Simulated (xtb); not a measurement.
# GeSi2NH9 (SMILES [SiH3]N[SiH2][GeH3]) at GFN2-xTB

Aim: a geometry optimisation of GeSi2NH9. 

The calculation is run with xtb 6.7.1 later snapshot.

6 further runs of the same task are left out: 6 set aside as unsound or not needed.

## (1) The molecule

The species is GeSi2NH9 (13 atoms), meant as a singlet with charge 0. SMILES: `[SiH3]N[SiH2][GeH3]`. All atoms were displaced at random from a relaxed shape. The run starts from this shape.

Bond lengths: Si1–N2 1.736 Å, N2–Si3 1.764 Å, Si3–Ge4 2.374 Å, Si1–H5 1.350 Å, Si1–H6 1.641 Å, Si1–H7 1.464 Å, N2–H8 1.046 Å, Si3–H9 1.419 Å, Si3–H10 1.413 Å, Ge4–H11 1.487 Å, Ge4–H12 1.353 Å, Ge4–H13 1.557 Å. Some angles: Si1–N2–Si3 127.4°, N2–Si3–Ge4 104.5°, Si1–N2–H8 111.5°, Si3–N2–H8 120.4°, N2–Si1–H5 112.0°, N2–Si1–H6 104.1°, N2–Si1–H7 105.8°, N2–Si3–H9 104.5°, N2–Si3–H10 113.5°, Ge4–Si3–H9 114.0°.

## (2) A geometry optimisation at GFN2-xTB

geom.xyz

```xyz
13
GeH9NSi2
Si    -1.12681000     2.22053000     0.15056000
N     -0.65412000     0.55788000    -0.01030000
Si     0.97856000    -0.07596000    -0.22019000
Ge     0.74224000    -2.42503000     0.03262000
H     -0.27183000     2.91512000     0.93062000
H     -0.98130000     2.82602000    -1.36805000
H     -2.53080000     2.19674000     0.56630000
H     -1.48463000    -0.06694000    -0.13187000
H      1.73537000     0.54119000     0.80905000
H      1.51630000     0.16599000    -1.50405000
H     -0.39861000    -3.06204000    -0.67756000
H      1.85892000    -3.11494000    -0.29355000
H      0.40137000    -2.83806000     1.49503000
```

The run is started by

```
xtb geom.xyz --opt lax -c 0 > out.txt
```

Standard output:

```text
* xtb version 6.7.1
[...]
          :  # basis functions                  43          :
[...]
          :  # electrons                        26          :
[...]
          :  Hamiltonian                  GFN2-xTB          :
[...]
          :  net charge                          0          :
          :  unpaired electrons                  0          :
[...]
   *** convergence criteria satisfied after 14 iterations ***
[...]
   *** GEOMETRY OPTIMIZATION CONVERGED AFTER 7 ITERATIONS ***
[...]
   *** convergence criteria satisfied after 3 iterations ***
[...]
         ::                     SUMMARY                     ::
         :::::::::::::::::::::::::::::::::::::::::::::::::::::
         :: total energy             -12.939971669869 Eh    ::
         :: gradient norm              0.000681304491 Eh/a0 ::
         :: HOMO-LUMO gap              4.737755905716 eV    ::
         ::.................................................::
         :: SCC energy               -13.059151297133 Eh    ::
         :: -> isotropic ES            0.035718713785 Eh    ::
         :: -> anisotropic ES          0.004586110284 Eh    ::
         :: -> anisotropic XC          0.002711030247 Eh    ::
         :: -> dispersion             -0.009128905690 Eh    ::
         :: repulsion energy           0.119179627264 Eh    ::
         :: add. restraining           0.000000000000 Eh    ::
         :: total charge               0.000000000000 e     ::
         :::::::::::::::::::::::::::::::::::::::::::::::::::::
[...]
        13        2.0000           -0.3825670             -10.4102 (HOMO)
        14                         -0.2084577              -5.6724 (LUMO)
[...]
     #   Z          covCN         q      C6AA      α(0)
     1  14          3.669     0.483    97.794    18.951
     2   7          2.500    -0.452    31.926     8.391
     3  14          3.685     0.478    97.801    18.945
     4  32          3.749     0.023   171.432    23.503
     5   1          0.919    -0.105     5.744     3.748
     6   1          0.917    -0.105     5.750     3.750
     7   1          0.919    -0.103     5.665     3.722
     8   1          0.862     0.151     1.397     1.851
     9   1          0.918    -0.099     5.545     3.683
    10   1          0.916    -0.100     5.578     3.694
    11   1          0.937    -0.056     4.246     3.222
    12   1          0.937    -0.062     4.385     3.274
    13   1          0.937    -0.051     4.110     3.170
[...]
     #   Z sym  total        # sym  WBO       # sym  WBO       # sym  WBO
 ---------------------------------------------------------------------------
     1  14      3.739 --     2      1.046     5      0.896     7      0.892
                             6      0.890
     2   7      3.282 --     3      1.093     1      1.046     8      0.964
     3  14      3.729 --     2      1.093     9      0.877    10      0.871
                             4      0.730
     4  32      3.535 --    12      0.892    13      0.887    11      0.887
                             3      0.730
     5   1      0.989 --     1      0.896
     6   1      0.989 --     1      0.890
     7   1      0.989 --     1      0.892
     8   1      0.977 --     2      0.964
     9   1      0.990 --     3      0.877
    10   1      0.990 --     3      0.871
[...]
molecular dipole:
                 x           y           z       tot (Debye)
 q only:       -0.114       0.603      -0.099
   full:       -0.196       0.632      -0.159       1.730
molecular quadrupole (traceless):
[...]
          | TOTAL ENERGY              -12.939971669869 Eh   |
          | GRADIENT NORM               0.000681304491 Eh/α |
          | HOMO-LUMO GAP               4.737755905716 eV   |
           -------------------------------------------------
[...]
```

Standard error:

```text
normal termination of xtb
```

It also wrote xtbopt.xyz:

```text
13
 energy: -12.939971669869 gnorm: 0.000681304491 xtb: 6.7.1
Si          -1.14094993812165        2.24189232657698        0.03513483775913
N           -0.67170063804539        0.57324616867312       -0.00482146673928
Si           0.91089252332723       -0.09348294715257       -0.18976131757418
Ge           0.70437380365995       -2.39743902748678        0.09230449309685
H           -0.22700512898941        2.91082361579149        0.95730822966739
H           -1.04330446177856        2.84527481390584       -1.29793969738803
H           -2.52605137523631        2.24711649653781        0.50342969844356
H           -1.43011346331625       -0.07943144278943       -0.12286217798619
H            1.77283908196165        0.51496198384245        0.82583455846087
H            1.47309710478387        0.22584012483440       -1.51103537657297
H           -0.39381145287234       -3.06731584430731       -0.68994138241962
H            1.91603280976005       -3.19086559690125       -0.30600101716143
H            0.44036113486731       -2.89012067152485        1.48696061841396
```

Run time: 0.079 s. Hardware: 1 thread of Arm Neoverse V1, shared host.

The path in brief:

| step | energy from the first frame kept (eV) |
| --- | --- |
| 0 | 0.0000 |
| 1 | -0.6636 |
| 2 | -0.7119 |
| 3 | -0.7537 |
| 4 | -0.7559 |
| 5 | -0.7567 |
| 6 | -0.7569 |

After the run. Bond lengths: Si1–N2 1.734 Å, N2–Si3 1.727 Å, Si3–Ge4 2.330 Å, Si1–H5 1.461 Å, Si1–H6 1.467 Å, Si1–H7 1.462 Å, N2–H8 1.008 Å, Si3–H9 1.464 Å, Si3–H10 1.471 Å, Ge4–H11 1.506 Å, Ge4–H12 1.502 Å, Ge4–H13 1.503 Å. Some angles: Si1–N2–Si3 128.5°, N2–Si3–Ge4 106.7°, Si1–N2–H8 115.0°, Si3–N2–H8 115.3°, N2–Si1–H5 106.6°, N2–Si1–H6 110.9°, N2–Si1–H7 105.5°, N2–Si3–H9 107.7°, N2–Si3–H10 111.3°, Ge4–Si3–H9 112.3°.

## (3) Summary of results

At GFN2-xTB:

```
                      quantity          value
       total energy at the end   -12.93997 Eh
                 dipole moment         1.73 D
                   HOMO energy      -10.41 eV
                   LUMO energy       -5.67 eV
                 HOMO–LUMO gap        4.74 eV
             dispersion energy  -23.97 kJ/mol
mean polarisability (D4 model)     99.9 bohr³
```

**Reading.** At the final geometry: Bond lengths: Si1–N2 1.734 Å, N2–Si3 1.727 Å, Si3–Ge4 2.330 Å, Si1–H5 1.461 Å, Si1–H6 1.467 Å, Si1–H7 1.462 Å, N2–H8 1.008 Å, Si3–H9 1.464 Å, Si3–H10 1.471 Å, Ge4–H11 1.506 Å, Ge4–H12 1.502 Å, Ge4–H13 1.503 Å. Some angles: Si1–N2–Si3 128.5°, N2–Si3–Ge4 106.7°, Si1–N2–H8 115.0°, Si3–N2–H8 115.3°, N2–Si1–H5 106.6°, N2–Si1–H6 110.9°, N2–Si1–H7 105.5°, N2–Si3–H9 107.7°, N2–Si3–H10 111.3°, Ge4–Si3–H9 112.3°. The optimisation took 7 steps and changed the energy by -0.757 eV.
